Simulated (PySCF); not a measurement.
**ReOBr4: shape, vibrations and bonding**

What shape and bonds does ReOBr4 have? It is relaxed from a template within its point group. The structure is generated, not taken from experiment.

The runs use PySCF 2.14.0; B3LYP, Re def2-SVP with ECP60, O def2-SVP, Br def2-SVP; scalar-relativistic core potentials, no spin–orbit coupling.

3 further runs of the same task are left out: 2 for a known fault of the program, 1 that didn't finish.

## Step 1: The system as given

6 atoms, charge 0, spin multiplicity 2.

Bond lengths: Re1–O2 1.480 Å, Re1–Br3 2.344 Å, Re1–Br4 2.344 Å, Re1–Br5 2.344 Å, Re1–Br6 2.344 Å. Angles: O2–Re1–Br3 103.1°, O2–Re1–Br4 103.1°, O2–Re1–Br5 103.1°, O2–Re1–Br6 103.1°, Br3–Re1–Br4 87.0°, Br3–Re1–Br5 153.7°, Br3–Re1–Br6 87.0°, Br4–Re1–Br5 87.0°, Br4–Re1–Br6 153.7°, Br5–Re1–Br6 87.0°.

Coordinates:

```
atom    x (Å)    y (Å)    z (Å)
 Re1   0.0000   0.0000   0.0000
  O2   0.0000   0.0000   1.4800
 Br3   2.2823   0.0000  -0.5325
 Br4   0.0000   2.2823  -0.5325
 Br5  -2.2823   0.0000  -0.5325
 Br6   0.0000  -2.2823  -0.5325
```

Formal oxidation states: Re +6.

## Step 2: SCF at the start, doublet

run.py (the lines that set the calculation) reads:

```python
mol = gto.M(atom='''
Re     0.00000     0.00000     0.00000
O      0.00000     0.00000     1.48000
Br     2.28230     0.00000    -0.53250
Br     0.00000     2.28230    -0.53250
Br    -2.28230     0.00000    -0.53250
Br     0.00000    -2.28230    -0.53250''',
    basis={'Re': 'def2-SVP', 'O': 'def2-SVP', 'Br': 'def2-SVP'},
    ecp={'Re': 'def2-SVP'},
    charge=0, spin=1)
mf = dft.UKS(mol, xc='B3LYP')
mf.grids.atom_grid = (50, 194)
mf = mf.density_fit()  # fitting sets: Re def2-universal-JKFIT, O def2-universal-JKFIT, Br def2-universal-JKFIT
mf.conv_tol = 1e-08; mf.max_cycle = 55
mf.kernel(dm0)  # dm0: free metal ions and neutral atoms
```

Launch:

```bash
> OMP_NUM_THREADS=4 python run.py
```

The program printed:

```text
init E= -10529.9095158281
  HOMO = -0.191191308711  LUMO = -0.186706713696  gap/eV = 0.12203
cycle= 1 E= -10445.4464327775  delta_E= 84.5  |g|= 3.61  |ddm|= 3.93
  HOMO = 0.154155422919  LUMO = 0.156413408186  gap/eV = 0.06144
cycle= 2 E= -10426.1550080828  delta_E= 19.3  |g|= 5.14  |ddm|= 17.5
  HOMO = -0.391952639493  LUMO = -0.37327421023  gap/eV = 0.50827
cycle= 3 E= -10441.0293158728  delta_E= -14.9  |g|= 3.76  |ddm|= 17.4
  HOMO = -0.335737261576  LUMO = -0.323592172653  gap/eV = 0.33048
cycle= 4 E= -10446.2201029045  delta_E= -5.19  |g|=  2.3  |ddm|= 2.12
  HOMO = -0.293884337348  LUMO = -0.286685195807  gap/eV = 0.19590
cycle= 5 E= -10447.5608484239  delta_E= -1.34  |g|= 1.58  |ddm|= 1.34
  HOMO = -0.209006711383  LUMO = -0.204088245456  gap/eV = 0.13384
cycle= 6 E= -10448.448445133  delta_E= -0.888  |g|= 1.22  |ddm|= 2.61
  HOMO = -0.268547615377  LUMO = -0.216351519517  gap/eV = 1.42033
cycle= 7 E= -10449.0182115736  delta_E= -0.57  |g|= 0.213  |ddm|= 0.983
  HOMO = -0.238622170112  LUMO = -0.183948368128  gap/eV = 1.48775
cycle= 8 E= -10449.0186685098  delta_E= -0.000457  |g|= 0.233  |ddm|= 0.723
  HOMO = -0.261774617082  LUMO = -0.186981991522  gap/eV = 2.03521
cycle= 9 E= -10449.0454248197  delta_E= -0.0268  |g|= 0.0374  |ddm|= 0.315
  HOMO = -0.264316479997  LUMO = -0.186552945792  gap/eV = 2.11605
cycle= 10 E= -10449.0461292789  delta_E= -0.000704  |g|= 0.0169  |ddm|= 0.0402
  HOMO = -0.265200986477  LUMO = -0.185272827689  gap/eV = 2.17496
cycle= 11 E= -10449.0463182393  delta_E= -0.000189  |g|= 0.00478  |ddm|= 0.0342
  HOMO = -0.265375516817  LUMO = -0.185171546898  gap/eV = 2.18246
cycle= 12 E= -10449.0463335677  delta_E= -1.53e-05  |g|= 0.00197  |ddm|= 0.0121
  HOMO = -0.265353569786  LUMO = -0.18518633241  gap/eV = 2.18146
cycle= 13 E= -10449.0463357522  delta_E= -2.18e-06  |g|= 0.000561  |ddm|= 0.00247
  HOMO = -0.265318248224  LUMO = -0.185172239227  gap/eV = 2.18088
cycle= 14 E= -10449.0463360446  delta_E= -2.92e-07  |g|= 0.000227  |ddm|= 0.00124
  HOMO = -0.26532948522  LUMO = -0.185185039246  gap/eV = 2.18084
cycle= 15 E= -10449.046336147  delta_E= -1.02e-07  |g|= 7.35e-05  |ddm|= 0.00141
  HOMO = -0.265327049823  LUMO = -0.185181589951  gap/eV = 2.18087
cycle= 16 E= -10449.0463361516  delta_E= -4.54e-09  |g|= 7.47e-06  |ddm|= 0.000241
  HOMO = -0.265328274688  LUMO = -0.185182526816  gap/eV = 2.18088
Extra cycle  E= -10449.0463361516  delta_E= 3.64e-12  |g|= 8.69e-06  |ddm|= 2.69e-05
converged SCF energy = -10449.0463361516  <S^2> = 0.75257836  2S+1 = 2.0025767
```

Wall time 52 s (4 threads of Intel Xeon 6975P-C (Granite Rapids), shared host); peak memory 1.2 GiB.

Further starts and a stability analysis followed, whose logs aren't kept: the log above is the first start alone (where DIIS fails, smearing and a level shift add cycles). The lowest solution stands, and the values below are its own:

```
  start    energy (Eh)  cycles
   ions  -10449.046336      16
smeared  -10449.046336       4
```

It gives: E = -10449.046336 Eh, HOMO -7.22 eV, LUMO -5.04 eV (over both spins), ⟨S²⟩ = 0.753, Mulliken charge on Re1 +0.61 e. 

## Step 3: Relaxation, doublet

Steps are kept in the start's point group, C4v.

run.py (the lines that set the calculation) reads:

```python
mol = gto.M(atom='''
Re     0.00000     0.00000     0.27847
O      0.00000     0.00000     1.75847
Br     2.28230     0.00000    -0.25403
Br     0.00000     2.28230    -0.25403
Br    -2.28230     0.00000    -0.25403
Br     0.00000    -2.28230    -0.25403''',
    basis={'Re': 'def2-SVP', 'O': 'def2-SVP', 'Br': 'def2-SVP'},
    ecp={'Re': 'def2-SVP'},
    charge=0, spin=1)
mf = dft.UKS(mol, xc='B3LYP')
mf.grids.atom_grid = (50, 194)
mf = mf.density_fit()  # fitting sets: Re def2-universal-JKFIT, O def2-universal-JKFIT, Br def2-universal-JKFIT
mf.conv_tol = 1e-08; mf.max_cycle = 55
mf.kernel(dm0)  # dm0: an SCF of this state at this start
# quasi-Newton relaxation in Cartesian coordinates to a largest gradient under 0.00045 Eh/bohr, steps kept in the point group
```

Launch:

```bash
> OMP_NUM_THREADS=4 python run.py
```

The driver keeps no SCF log for this step, only its results.

Wall time 2.5 min (4 threads of Intel Xeon 6975P-C (Granite Rapids), shared host).

Relaxation path:

```
step  energy from step 1 (eV)  largest force component (eV/Å)
   1                   0.0000                         19.6169
   2                  -1.6381                          6.5970
   3                  -2.0754                          3.4333
   4                  -2.1986                          0.6944
   5                  -2.2028                          0.1473
   6                  -2.2043                          0.0781
   7                  -2.2048                          0.0456
   8                  -2.2049                          0.0176
   9                  -2.2049                          0.0026
```

Close pairs (by a distance rule), those that changed most:

```
   bond  before (Å)  after (Å)  change (Å)
 Re1–O2       1.480      1.666      +0.186
Re1–Br3       2.344      2.469      +0.125
Re1–Br4       2.344      2.469      +0.125
Re1–Br5       2.344      2.469      +0.125
Re1–Br6       2.344      2.469      +0.125
```

It ends in C4v at E = -10449.127365 Eh.

```xyz
6
Br4ORe
Re    0.00000    0.00000    0.33026
O     0.00000    0.00000    1.99617
Br    2.37992    0.00000   -0.32640
Br    0.00000    2.37992   -0.32640
Br   -2.37992    0.00000   -0.32640
Br    0.00000   -2.37992   -0.32640
```

## Step 4: The relaxed geometry turned into its symmetry frame

run.py (the lines that set the calculation) reads:

```python
mol = gto.M(atom='''
Re     0.00000     0.00000     0.34831
O      0.00000     0.00000     2.01422
Br     2.37992     0.00000    -0.30835
Br     0.00000     2.37992    -0.30835
Br    -2.37992     0.00000    -0.30835
Br     0.00000    -2.37992    -0.30835''',
    basis={'Re': 'def2-SVP', 'O': 'def2-SVP', 'Br': 'def2-SVP'},
    ecp={'Re': 'def2-SVP'},
    charge=0, spin=1)
mf = dft.UKS(mol, xc='B3LYP')
mf.grids.atom_grid = (50, 194)
mf = mf.density_fit()  # fitting sets: Re def2-universal-JKFIT, O def2-universal-JKFIT, Br def2-universal-JKFIT
mf.conv_tol = 1e-08; mf.max_cycle = 55
mf.kernel(dm0)  # dm0: free metal ions and neutral atoms
```

Launch:

```bash
> OMP_NUM_THREADS=4 python run.py
```

The program printed:

```text
init E= -10529.6697044734
  HOMO = -0.207474405872  LUMO = -0.199471265715  gap/eV = 0.21778
cycle= 1 E= -10444.4064087365  delta_E= 85.3  |g|= 3.86  |ddm|= 3.85
  HOMO = 0.19385066834  LUMO = 0.196356428935  gap/eV = 0.06819
cycle= 2 E= -10419.8326725189  delta_E= 24.6  |g|= 5.49  |ddm|= 16.3
  HOMO = -0.357918519649  LUMO = -0.354150478179  gap/eV = 0.10253
cycle= 3 E= -10439.3399006623  delta_E= -19.5  |g|= 4.02  |ddm|=   16
  HOMO = -0.314134876658  LUMO = -0.307724478457  gap/eV = 0.17444
cycle= 4 E= -10446.2329903096  delta_E= -6.89  |g|= 2.29  |ddm|= 2.96
  HOMO = -0.295533224871  LUMO = -0.271603552924  gap/eV = 0.65116
cycle= 5 E= -10447.244710493  delta_E= -1.01  |g|= 1.71  |ddm|= 2.27
  HOMO = -0.177786418569  LUMO = -0.171126500514  gap/eV = 0.18123
cycle= 6 E= -10448.5273356319  delta_E= -1.28  |g|= 1.13  |ddm|= 2.88
  HOMO = -0.279830480408  LUMO = -0.233548307895  gap/eV = 1.25940
cycle= 7 E= -10448.384344201  delta_E= 0.143  |g|= 1.37  |ddm|= 1.52
  HOMO = -0.248913966278  LUMO = -0.202542920462  gap/eV = 1.26182
cycle= 8 E= -10449.0866339936  delta_E= -0.702  |g|= 0.311  |ddm|= 1.24
  HOMO = -0.272745708098  LUMO = -0.211379023412  gap/eV = 1.66987
cycle= 9 E= -10449.124205557  delta_E= -0.0376  |g|= 0.0806  |ddm|= 0.358
  HOMO = -0.27685426258  LUMO = -0.200820867644  gap/eV = 2.06897
cycle= 10 E= -10449.1269717078  delta_E= -0.00277  |g|= 0.0219  |ddm|= 0.107
  HOMO = -0.275983261978  LUMO = -0.198817293588  gap/eV = 2.09979
cycle= 11 E= -10449.1273217893  delta_E= -0.00035  |g|= 0.00514  |ddm|= 0.0385
  HOMO = -0.276391333159  LUMO = -0.19855480453  gap/eV = 2.11804
cycle= 12 E= -10449.1273547401  delta_E= -3.3e-05  |g|= 0.00246  |ddm|= 0.0175
  HOMO = -0.276496756109  LUMO = -0.198605029214  gap/eV = 2.11954
cycle= 13 E= -10449.1273618896  delta_E= -7.15e-06  |g|= 0.00107  |ddm|= 0.00612
  HOMO = -0.27641565366  LUMO = -0.198508664592  gap/eV = 2.11996
cycle= 14 E= -10449.1273642442  delta_E= -2.35e-06  |g|= 0.000486  |ddm|= 0.00433
  HOMO = -0.27642157691  LUMO = -0.198479613865  gap/eV = 2.12091
cycle= 15 E= -10449.1273648304  delta_E= -5.86e-07  |g|= 0.000127  |ddm|= 0.00261
  HOMO = -0.276427145118  LUMO = -0.198481938482  gap/eV = 2.12100
cycle= 16 E= -10449.1273648651  delta_E= -3.47e-08  |g|= 7.62e-05  |ddm|= 0.000567
  HOMO = -0.276428778843  LUMO = -0.198486917991  gap/eV = 2.12091
cycle= 17 E= -10449.1273648761  delta_E= -1.1e-08  |g|= 3.18e-05  |ddm|= 0.000305
  HOMO = -0.276425329206  LUMO = -0.198485788545  gap/eV = 2.12084
cycle= 18 E= -10449.127364879  delta_E= -2.94e-09  |g|= 1.48e-05  |ddm|= 0.000236
  HOMO = -0.276426091826  LUMO = -0.198487408944  gap/eV = 2.12082
Extra cycle  E= -10449.1273648781  delta_E= 9.39e-10  |g|= 5.37e-05  |ddm|= 5.29e-05
converged SCF energy = -10449.1273648781  <S^2> = 0.75517786  2S+1 = 2.0051712
```

Wall time 12 s (4 threads of Intel Xeon 6975P-C (Granite Rapids), shared host).

Read off: E = -10449.127365 Eh, HOMO -7.52 eV, LUMO -5.40 eV (over both spins), ⟨S²⟩ = 0.755, Mulliken charge on Re1 +0.73 e. 

## Step 5: Harmonic vibrations

run.py (the lines that set the calculation): that of step 4 with these lines changed.

```diff
@@ -13,3 +13,4 @@
 mf = mf.density_fit()  # fitting sets: Re def2-universal-JKFIT, O def2-universal-JKFIT, Br def2-universal-JKFIT
-mf.conv_tol = 1e-08; mf.max_cycle = 55
-mf.kernel(dm0)  # dm0: free metal ions and neutral atoms
+mf.conv_tol = 1e-10; mf.max_cycle = 55
+mf.kernel(dm0)  # dm0: the density of the relaxed state
+# Hessian and dipole derivatives by central differences of gradients, 0.02 bohr
```

Launch:

```bash
> OMP_NUM_THREADS=4 python run.py
```

The driver keeps no SCF log for this step, only its results.

Run time: 3.2 min. Hardware: 4 threads of Intel Xeon 6975P-C (Granite Rapids), shared host.

Point group C4v; negative numbers are unstable modes, and those under 60 cm⁻¹ are near the numerical noise:

```
cm⁻¹  km/mol  symmetry
  28     0.0        b1
 107     2.4         e
 107     2.4         e
 114     0.0        a1
 134     0.0        b2
 186     0.0        b1
 223     9.2         e
 223     9.2         e
 243     1.1        a1
 269    50.0         e
 269    50.0         e
1059    79.7        a1
```

## Step 6: Properties on a finer grid

run.py (the lines that set the calculation) reads:

```python
mol = gto.M(atom='''
Re     0.00000     0.00000     0.33026
O      0.00000     0.00000     1.99617
Br     2.37992     0.00000    -0.32640
Br     0.00000     2.37992    -0.32640
Br    -2.37992     0.00000    -0.32640
Br     0.00000    -2.37992    -0.32640''',
    basis={'Re': 'def2-SVP', 'O': 'def2-SVP', 'Br': 'def2-SVP'},
    ecp={'Re': 'def2-SVP'},
    charge=0, spin=1)
mf = dft.UKS(mol, xc='B3LYP')
mf.grids.atom_grid = (75, 302)
mf = mf.density_fit()  # fitting sets: Re def2-universal-JKFIT, O def2-universal-JKFIT, Br def2-universal-JKFIT
mf.conv_tol = 1e-09; mf.max_cycle = 55
mf.kernel(dm0)  # dm0: the density of the relaxed state
```

Launch:

```bash
> OMP_NUM_THREADS=4 python run.py
```

The program printed:

```text
init E= -10449.1273389053
  HOMO = -0.276430226076  LUMO = -0.198495517185  gap/eV = 2.12071
cycle= 1 E= -10449.1273389704  delta_E= -6.51e-08  |g|= 0.000186  |ddm|= 0.000679
  HOMO = -0.276446843714  LUMO = -0.198457095602  gap/eV = 2.12221
cycle= 2 E= -10449.1273387897  delta_E= 1.81e-07  |g|= 0.000617  |ddm|= 0.000782
  HOMO = -0.276437995712  LUMO = -0.198489837375  gap/eV = 2.12108
cycle= 3 E= -10449.1273389876  delta_E= -1.98e-07  |g|= 3.17e-05  |ddm|= 0.000618
  HOMO = -0.276437405177  LUMO = -0.198490317556  gap/eV = 2.12105
cycle= 4 E= -10449.1273389876  delta_E= -7.64e-11  |g|= 2.68e-05  |ddm|= 3.59e-05
  HOMO = -0.276436318683  LUMO = -0.198481246196  gap/eV = 2.12127
Extra cycle  E= -10449.127338983  delta_E= 4.61e-09  |g|= 0.00011  |ddm|= 9.46e-05
converged SCF energy = -10449.127338983  <S^2> = 0.75517868  2S+1 = 2.005172
```

Run time: 71 s. Hardware: 4 threads of Intel Xeon 6975P-C (Granite Rapids), shared host.

Read off: E = -10449.127339 Eh, HOMO -7.52 eV, LUMO -5.40 eV (over both spins), ⟨S²⟩ = 0.755, Mulliken charge on Re1 +0.73 e, largest force component 0.007 eV/Å. 

Löwdin charges:

```
atom  value (e)
 Re1      -0.57
  O2       0.02
 Br3       0.14
 Br4       0.14
 Br5       0.14
 Br6       0.14
```

Mulliken charges: Re1 +0.73, O2 -0.18, Br3 -0.14, Br4 -0.14, Br5 -0.14, Br6 -0.14 e. Spin: Re1 +0.78, O2 -0.06, Br3 +0.07, Br4 +0.07, Br5 +0.07, Br6 +0.07.

Contacts (the nearest donor of each ligand) and Mayer bond orders:

```
     contact  distance (Å)  bond order
  Re1–O2 (O)         1.666        2.10
Re1–Br3 (Br)         2.469        1.08
Re1–Br4 (Br)         2.469        1.08
Re1–Br5 (Br)         2.469        1.08
Re1–Br6 (Br)         2.469        1.08
```

Mulliken populations of Re1 outside the core potential: s 2.63, p 6.41, d 5.12, f 0.11.

Orbitals, density, ELF and potential are computed afterwards from the orbital file.

Frontier orbitals at B3LYP (alpha spin), with the share of their density that lies nearest to each atom:

```
orbital  energy (eV)                                      lies on
 HOMO-1        -7.85         Re1 42 %; 4 Br atoms about 14 % each
   HOMO        -7.75                   4 Br atoms about 25 % each
   LUMO        -4.41  Re1 53 %; O2 25 %; Br4, Br6 about 11 % each
```

ELF in a plane through or near 4 of the atoms.

Ten even steps from ' ' (0.00) to '@' (0.85):
```
                                                        
                      ............                      
                  ..::============::..                  
                ..++**%%@@%%%%@@%%**++..                
                ::**@@@@##::::##@@@@**::                
                  ++%%%%==++##--%%%%==                  
        ::----..  ..++%%**++==++%%==..  ..----::        
      --++%%@@%%**::..==**####**==..::**%%@@%%++--..    
    ::++%%@@##****##++::::----::::++##****##@@%%++::    
  ..::**%%**--##++**##--==####==--##**==##==++%%**::..  
  ..::**%%**--++==**##----####==--##**--**==++%%**::..  
    ::++%%@@%%++**##++::::----::::++##**++##@@%%++::    
      --++%%@@%%**::..--**%%%%**--..::**%%@@%%++--..    
        ::----..  ..++%%**::::++%%==..  ..----::        
                  ==%%%%++**%%--%%%%==                  
                ::**@@@@##====**@@%%**::                
                ..++##@@@@%%%%@@@@##++..                
                  ..::--========--::..                  
                      ............                      
                                                        
```
The map spans 10.0 Å across and 10.0 Å up, centred on the molecule. Atoms in the plane (x, y in Å): Br3 (0.0, 2.4), Br4 (2.4, 0.0), Br5 (0.0, -2.4), Br6 (-2.4, 0.0).

On the surface of density 0.002 e/bohr³ the electrostatic potential runs from -0.17 V near O2 to 1.48 V near Re1.

The spin density lies nearest to Re1 63 %; 4 Br atoms about 8 % each.

## Step 7: Results

| quantity | value |
| --- | --- |
| state and point group | doublet, C4v |
| modes | 28 to 1059 cm⁻¹, none unstable |
| strongest infrared band (modes within 1.5 cm⁻¹ summed) | 269 cm⁻¹ (100 km/mol) |
| zero-point energy | 0.183 eV |
| ideal gas, 298 K, 1 bar | S = 443.5, Cp = 120.1 J/(mol K) |
| metal–ligand contacts | 1.67 to 2.47 Å |
| frontier levels | HOMO -7.52 eV, LUMO -5.40 eV (over both spins) |
| dipole | 0.24 D |
| mean polarisability | 18.0 Å³ |

All modes are real within the noise of the softest ones, so the structure is a minimum. The metal carries -0.57 e by Löwdin's partition against a formal +6, and bond orders to the nearest donors reach 2.10. Both measures hang on the basis. One start shape was tried, so another isomer may lie lower. The bases are small and lack diffuse functions. Spin–orbit coupling is left out for this open shell, where it can reorder the states. Open shells may have lower solutions than the one found.
